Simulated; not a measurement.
# Ti2Co3Sn2: the cost of one run

Program: an electronic-structure code. Level of theory: DFT PBE, scalar-relativistic, plane waves, PAW. These are calculated values, not measurements.

### 1 The starting structure

The structure is trigonal, space group P-3m1 (No. 164). Conventional cell: a = 4.085 Å, b = 4.085 Å, c = 9.358 Å, α = 90.00°, β = 90.00°, γ = 120.00°. Ti (site symmetry 3m) is surrounded by 3 Sn at 2.38 Å. Co (site symmetry 2/m) has 4 Co at 2.04 Å as nearest neighbours. Sn (site symmetry 3m) has 3 Ti at 2.38 Å as nearest neighbours.

Structure file:

```cif
data_structure
_symmetry_space_group_name_H-M 'P-3m1'
_symmetry_Int_Tables_number 164
_cell_length_a 4.0852
_cell_length_b 4.0852
_cell_length_c 9.3581
_cell_angle_alpha 90.000
_cell_angle_beta 90.000
_cell_angle_gamma 120.000
_cell_volume 135.25
loop_
_atom_site_label
_atom_site_type_symbol
_atom_site_symmetry_multiplicity
_atom_site_Wyckoff_symbol
_atom_site_fract_x
_atom_site_fract_y
_atom_site_fract_z
_atom_site_occupancy
Ti1 Ti 2 d 0.33333 0.66667 0.33614 1
Co1 Co 3 e 0.50000 0.00000 0.00000 1
Sn1 Sn 2 c 0.00000 0.00000 0.69622 1
```

The cell is invented: random cell by space group and Wyckoff sites (P-3m1, No. 164). Lengths come from tabulated atomic sizes and are only a guess.

### 2 Probe: one point on a coarse mesh

input.yaml reads:

```yaml
crystal:
  lattice:
    - [4.08521429, 0.0, 0.0]
    - [-2.04260714, 3.53789935, 0.0]
    - [0.0, 0.0, 9.35807467]
  atoms:
    - { symbol: Ti, position: [0.33333333, 0.66666667, 0.33614056] }
    - { symbol: Ti, position: [0.66666667, 0.33333333, 0.66385944] }
    - { symbol: Co, position: [0.5, 0.0, 0.0], spin: -3.0 }
    - { symbol: Co, position: [0.0, 0.5, 0.0], spin: 3.0 }
    - { symbol: Co, position: [0.5, 0.5, 0.0], spin: 3.0 }
    - { symbol: Sn, position: [0.0, 0.0, 0.69621591] }
    - { symbol: Sn, position: [0.0, 0.0, 0.30378409] }
basis:
  ecutwfc: 420
kpoints:
  mp_grid: { grid: [6, 6, 2] }
hamiltonian:
  xc: pbe
scf:
  occupations: { method: gaussian, width: 0.1 }
  lower_state_search: "off"
output:
  forces: true
  stress: true
  eigenvalues: true
  populations: true
magnetization:
  spin_polarized: true
```

On the command line:

```bash
$ dft run input.yaml --threads 4 --pin off --max-ram 8192MiB --backend cpu --events-out ev --progress --plain --runs-dir out
```

Q: Estimate wall time and peak memory on 4 threads of AMD EPYC 7R43 (Zen 3), shared host.

About 37 s, with a peak of 0.88 GiB.
